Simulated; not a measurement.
# BeRhS3: what a guessed cell relaxes into, part 3 of 3

Aim: relax a trial structure of BeRhS3 and see where it ends.

DFT PBE, scalar-relativistic, plane waves, PAW. The steps go on from the part before.

### Step 4. Full relaxation

The end of the coarse run is made exact in the group found at a tolerance of 0.06 Å and reduced to its primitive cell. The moments had died out, so spin is switched off.

The input, input.yaml:

```yaml
crystal:
  lattice:
    - [4.2237225386, 0.0, 0.0]
    - [0.0, 4.2237225386, 0.0]
    - [0.0, 0.0, 4.2237225386]
  atoms:
    - { symbol: Be, position: [0.5, 0.5, 0.5] }
    - { symbol: Rh, position: [0.0, 0.0, 0.0] }
    - { symbol: S, position: [0.0, 0.5, 0.5] }
    - { symbol: S, position: [0.5, 0.0, 0.5] }
    - { symbol: S, position: [0.5, 0.5, 0.0] }
basis:
  ecutwfc: 420
kpoints:
  mp_grid: { grid: [10, 10, 10] }
hamiltonian:
  xc: pbe
scf:
  occupations: { method: gaussian, width: 0.1 }
output:
  forces: true
  stress: true
  eigenvalues: true
relax:
  adjacent_minimum: "off"
  f_tol: 0.01
  max_steps: 80
  cell: { stress_tol: 0.05 }
```

The run is started by

```bash
dft run input.yaml --threads 1 --pin off --max-ram 2560MiB --backend cpu --events-out ev --progress --plain --runs-dir out
```

The program printed:

```text
Warning: RAYON_NUM_THREADS=1 ignored (pool sized by the plan → 1); use --threads N
Engine: dft, aarch64-unknown-linux-gnu
Pseudopotentials: kind: paw
Pseudopotential: Be, paw, valence charge 2, recommended cutoff 420 eV (normal), Be.paw
Pseudopotential: Rh, paw, valence charge 17, recommended cutoff 420 eV (normal), Rh.paw
Pseudopotential: S, paw, valence charge 6, recommended cutoff 420 eV (normal), S.paw
Functional definition: PBE
  parameter kappa = 0.804
  parameter beta = 0.06672455060314922
  exchange = pbe_x(kappa = kappa, mu = beta*pi^2/3)
  correlation = pbe_c(beta = beta)
Crystal: 5 atoms, lattice volume = 75.351 Å³
Basis set: ecut = 420 eV, 1419 PW (Γ), exchange–correlation on 60×60×60 points (8 copies of the dense FFT grid, shifted against one another)
Bands: 24, of which v1, the nominal top of the filled ones, is band 19 counted from 1 (18 counted from 0)
Symmetry: 48 space group operations
Space group: Pm-3m (ITA 221), of the structure as read, at distance tolerance 4.2e-5 Å
k-points: 56 of 1000
Non-local potential: Be, projectors of the file, l = 0: 2, l = 1: 2, l = 2: 1
Non-local potential: Rh, projectors of the file, l = 0: 3, l = 1: 2, l = 2: 2, l = 3: 1
Non-local potential: S, projectors of the file, l = 0: 2, l = 1: 2, l = 2: 2
PAW form: soft (Blöchl's): semilocal exchange-correlation on the pseudo side does not see the compensation charge
PAW one-centre angular grid: Be, 110 points (default); XC on 64 Gauss nodes
PAW one-centre angular grid: Rh, 590 points (default); XC on 64 Gauss nodes
PAW one-centre angular grid: S, 110 points (default); XC on 64 Gauss nodes
Initial density: superposition of atomic densities (neutral atoms: chi_scale 0, normalization atom), corrected by the library's trained network
Initial wavefunctions: pseudopotential atomic-orbital guess
Functional: x = pbe(κ = 0.804, μ = 0.2195149727645171), c = pbe(β = 0.06672455060314922)
SCF iter   1: F=—  HF=-9199.191130 eV  |F-HF|=—  |Δ(HF+E_count)|=         —  Δρ=1.27e-2  dr2=2.75e-1  ethr=1.77e-3  ⟨swp⟩=5.5  Hψ=6445  notcnv=0
preconditioner: auto → Kerker (q_TF=auto, 2.423 Å⁻¹)  [metal: Δε(μ)=0.017 eV  Ē_g=7.854 eV  σ=0.100 eV  W_gap=0.09  n_scr=18 (ndim 8)  ℏωp=23.0 eV  f_vac=0.000  D(μ)=3.10/eV (n_scr^D=26)]
SCF iter   2: F=—  HF=-9199.174714 eV  |F-HF|=—  |Δ(HF+E_count)|=   1.64e-2  Δρ=6.70e-3  dr2=8.51e-2  ethr=7.44e-4  ⟨swp⟩=1.0  Hψ=1792  notcnv=0
SCF iter   3: F=—  HF=-9199.167193 eV  |F-HF|=—  |Δ(HF+E_count)|=   7.52e-3  Δρ=7.21e-4  dr2=7.51e-4  ethr=2.30e-4  ⟨swp⟩=1.0  Hψ=1310  notcnv=0  defer=1
SCF iter   4: F=—  HF=-9199.167062 eV  |F-HF|=—  |Δ(HF+E_count)|=   1.30e-4  Δρ=2.90e-4  dr2=1.34e-4  ethr=2.03e-6  ⟨swp⟩=2.6  Hψ=2242  notcnv=0  defer=1
SCF iter   5: F=—  HF=-9199.167052 eV  |F-HF|=—  |Δ(HF+E_count)|=   9.87e-6  Δρ=7.52e-5  dr2=5.67e-6  ethr=3.62e-7  ⟨swp⟩=1.0  Hψ=1310  notcnv=0  defer=1
SCF iter   6: F=—  HF=-9199.167351 eV  |F-HF|=—  |Δ(HF+E_count)|=   2.98e-4  Δρ=2.09e-5  dr2=5.12e-7  ethr=1.53e-8  ⟨swp⟩=2.3  Hψ=1994  notcnv=0  defer=1
SCF iter   7: F=-9199.167351 eV  HF=-9199.167351 eV  |F-HF|=5.12e-9  |Δ(HF+E_count)|=   3.43e-9  Δρ=4.10e-6  dr2=1.61e-8  ethr=2.70e-10  ⟨swp⟩=6.1  Hψ=5392  notcnv=0
SCF 1 converged in 7 iterations: F = -9199.167351 eV  dr2 = 1.61e-8
relax step   1: F+E_penalty+E_count = -9199.16735062 eV  Δ(F+E_penalty+E_count) = +0.000e0 eV  max|allowed force component| = 4.102e-30 eV/Å  Δτ_max = 0.0000 Å  P = -0.038 GPa  Ω = 75.351 Å³  (7 SCF iters, dr2 threshold 1.00e-7 eV, accepted)
Initial density: handed on by an earlier stage of this run
Initial wavefunctions: pseudopotential atomic-orbital guess (no wavefunctions were taken with the density)
iter 1 solved again at ethr=7.21e-7 eV; its pass at ethr=3.10e-3 eV (dr2=2.67e-4 eV) is discarded
SCF iter   1: F=—  HF=-9199.167053 eV  |F-HF|=—  |Δ(HF+E_count)|=         —  Δρ=8.07e-6  dr2=5.79e-8  ethr=7.21e-7  ⟨swp⟩=2.4  Hψ=9299  notcnv=0
eigensolver tolerance schedule: the retry pair's looser diagonalisation over-reported the residual by 4605.16 of it (diagonalisation noise at an unbounded share of the residual, at the tolerance the schedule requests for it); recorded, not acted on — ethr = c·dr2/N_el stays at c = 1.0e-1
preconditioner: auto → Kerker (q_TF=auto, 2.423 Å⁻¹)  [metal: Δε(μ)=0.006 eV  Ē_g=7.845 eV  σ=0.100 eV  W_gap=0.04  n_scr=18 (ndim 8)  ℏωp=23.0 eV  f_vac=0.000  D(μ)=3.76/eV (n_scr^D=32)]
SCF iter   2: F=—  HF=-9199.167351 eV  |F-HF|=—  |Δ(HF+E_count)|=   2.97e-4  Δρ=3.65e-6  dr2=1.45e-8  ethr=1.57e-10  ⟨swp⟩=3.0  Hψ=2891  notcnv=0
SCF iter   3: F=—  HF=-9199.167351 eV  |F-HF|=—  |Δ(HF+E_count)|=   1.42e-9  Δρ=2.63e-6  dr2=7.93e-9  ethr=3.92e-11  ⟨swp⟩=1.0  Hψ=1344  notcnv=0
SCF iter   4: F=—  HF=-9199.167351 eV  |F-HF|=—  |Δ(HF+E_count)|=   1.11e-9  Δρ=7.46e-7  dr2=4.87e-10  ethr=2.14e-11  ⟨swp⟩=2.0  Hψ=2093  notcnv=0
SCF iter   5: F=—  HF=-9199.167351 eV  |F-HF|=—  |Δ(HF+E_count)|=  1.15e-10  Δρ=3.27e-7  dr2=1.07e-10  ethr=1.32e-12  ⟨swp⟩=2.6  Hψ=2023  notcnv=0
SCF iter   6: F=-9199.167351 eV  HF=-9199.167351 eV  |F-HF|=1.82e-11  |Δ(HF+E_count)|=  1.46e-11  Δρ=1.66e-7  dr2=2.86e-11  ethr=1.00e-12  ⟨swp⟩=4.0  Hψ=4045  notcnv=0
SCF 2 converged in 6 iterations: F = -9199.167351 eV  dr2 = 2.86e-11
relax step   2: F+E_penalty+E_count = -9199.16735063 eV  Δ(F+E_penalty+E_count) = -5.442e-9 eV  max|allowed force component| = 4.286e-30 eV/Å  Δτ_max = 0.0000 Å  P = -0.038 GPa  Ω = 75.351 Å³  stress off target by 3.82e-2 GPa  SCF on the basis re-selected at this cell (its energy is not comparable with the rows above)  (6 SCF iters)
basis re-selected at this cell: Δ(F+E_penalty+E_count) = -5.442e-9 eV, ΔP = +0.000 GPa vs the last step (what re-selecting the basis moved, of the pressure what is left beyond the Pulay correction that the steps carried, after the strain that the cell walked since its last selection, with what the two solves' SCF thresholds leave and, on support functions, any second-order correction that the steps lacked; it is no measure of the basis error at this ecutwfc). This SCF's stress stands 3.82e-2 GPa from its target on what of the cell is left free (relax.cell.stress_tol is 5.00e-2 GPa) and its largest allowed force component is 4.29e-30 eV/Å (relax.f_tol is 1.00e-2 eV/Å): within both
SCF converged after 6 iterations
Free energy (F): -9199.167351 eV
Harris-Foulkes:  -9199.167351 eV  (|F-HF|=1.82e-11)
Internal energy: -9199.148526 eV  (E = F + TS)
E sigma→0 (E₀):  -9199.157938 eV
Entropy (-TS):   -0.018825 eV (-3.765 meV/atom)
Fermi energy:    10.120821 eV
--- Per-component energies (eV) ---
  E_band       = -200.904973
  E_kinetic    = 911.875987
  E_local      = -2718.316447  (includes V_loc(G=0)·N_el)
  E_nonlocal   = 451.448910
  E_hartree    = 1000.672229
  E_xc         = -529.152370
  E_vxc        = -556.577804  (∫ρ·V_xc dr)
  E_paw        = -5449.327835  (= ΣΔE_a)
  E_vpaw       = -290.681076  (= ΣTr[D̂ρ^β])
  E_aug_tail   = 0.000915  (compensation charges beyond the density's cutoff)
  E_ewald      = -2866.349914
  E_smearing   = -0.018825  (= −TS)
  E_closure    = 0.000000  (closes the sum)
  Σ components = -9199.167351   (vs F -9199.167351, Δ=0.00e0)
--- Forces (eV/Å), atoms counted from 1 ---
  atom   1  Be     0.00000000     0.00000000    -0.00000000
  atom   2  Rh     0.00000000     0.00000000    -0.00000000
  atom   3  S      0.00000000    -0.00000000    -0.00000000
  atom   4  S      0.00000000    -0.00000000     0.00000000
  atom   5  S      0.00000000    -0.00000000    -0.00000000
  max |Σ_I F_I| component: 7.49e-30 eV/Å
--- Stress (GPa, compression-positive) ---
       -0.038218      -0.000000      -0.000000
       -0.000000      -0.038218       0.000000
       -0.000000       0.000000      -0.038218
  P = ⅓ Tr σ = -0.0382 GPa (-0.382 kbar)
--- Band table (eV; the first three rows and the last of 56) ---
  k-point 0: bands = ["-67.7718", "-35.6774", "-35.6774", "-35.6774", "-5.4033", "-1.3821", "-1.3821", "3.7573", "3.7573", "3.7573", "8.5364", "8.5364", "8.5364", "8.5556", "8.5556", "8.9001", "8.9001", "8.9001", "9.7792", "9.7792", "9.7792", "10.0548", "15.7001", "16.7865"]
  k-point 1: bands = ["-67.7718", "-35.6776", "-35.6774", "-35.6774", "-5.3460", "-1.5554", "-1.3676", "3.7922", "3.7922", "3.9446", "8.0265", "8.2226", "8.2226", "8.5436", "8.5837", "9.1859", "9.1859", "9.4096", "9.5045", "9.7069", "9.7069", "10.2919", "15.9253", "16.7784"]
  k-point 2: bands = ["-67.7718", "-35.6780", "-35.6774", "-35.6774", "-5.1778", "-1.9948", "-1.3291", "3.8887", "3.8887", "4.4306", "7.4125", "7.8494", "7.8494", "8.5626", "8.6139", "8.9807", "9.0634", "9.0634", "9.9674", "9.9769", "9.9769", "10.8316", "16.4590", "16.7567"]
  k-point 55: bands = ["-67.7717", "-35.6787", "-35.6787", "-35.6787", "-2.9191", "-2.9191", "-2.9191", "1.5846", "4.6353", "4.6353", "4.6353", "8.9649", "8.9649", "8.9727", "8.9727", "8.9727", "10.1523", "10.1523", "10.5261", "11.1159", "11.1159", "11.1159", "15.0665", "15.0665"]
--- Relaxed structure (1 steps of the walk, 1 accepted, 1 SCFs on fresh bases) ---
  F+E_penalty+E_count = -9199.16735063 eV   max|allowed force component| = 4.286e-30 eV/Å   (the final SCF, on the basis selected at the relaxed cell)
  cell:  # Å, volume = 75.3505 Å³
    - [4.2237225386, 0.0, 0.0]
    - [0.0, 4.2237225386, 0.0]
    - [0.0, 0.0, 4.2237225386]
  atoms:
    - { symbol: Be, position: [0.5, 0.5, 0.5] }
    - { symbol: Rh, position: [0.0, 0.0, 0.0] }
    - { symbol: S, position: [0.0, 0.5, 0.5] }
    - { symbol: S, position: [0.5, 0.0, 0.5] }
    - { symbol: S, position: [0.5, 0.5, 0.0] }
```

It took 9.8 s on 1 thread of Arm Neoverse V2, shared host; peak memory 0.38 GiB.

Relaxation path:

```csv
step,E - E(step 1) (eV/cell),largest force component (eV/Å),pressure (GPa),volume (Å³)
1,0.0000,0.0000,-0.04,75.35
2,0.0000,0.0000,-0.04,75.35
```

Step 1 is the start. Step 2 repeats the geometry before it on a plane-wave basis chosen anew for that cell, so its energy need not be comparable with the rows above.

|  | before | after | change |
| --- | --- | --- | --- |
| a (Å) | 4.224 | 4.224 | 0.0 % |
| b (Å) | 4.224 | 4.224 | 0.0 % |
| c (Å) | 4.224 | 4.224 | 0.0 % |
| volume (Å³/atom) | 15.07 | 15.07 | 0.0 % |
| shortest distance (Å) | 2.112 | 2.112 | 0.0 % |
| space group (0.01 Å) | Pm-3m | Pm-3m | same |

Forces and stress were held to the start's 48 operations: a distortion of lower symmetry was not tested.

### Step 5. Results

What follows sums up all 3 parts. Changes of volume or cell count from the first structure of part 1.

| quantity | value |
| --- | --- |
| symmetry at the end (tolerance 0.05 Å) | space group Pm-3m (No. 221) |
| conventional cell | a = 4.224 Å, b = 4.224 Å, c = 4.224 Å, α = 90.00°, β = 90.00°, γ = 90.00° |
| volume | 15.07 Å³/atom |
| energy over the elements | +0.53 eV/atom |
| gap on the mesh | none (metal) |

**Reading.** The space group Pm-3m (No. 221) is kept, and the volume per atom shrinks by 20.0 % from the first guess. With a positive formation energy it can't be a ground state. No finished test with a distortion of lower symmetry is shown, so the end may be a saddle point. A spin-polarised run here lost its starting moments, which speaks against magnetism, though one start doesn't rule it out. Other magnetic orders were not searched.
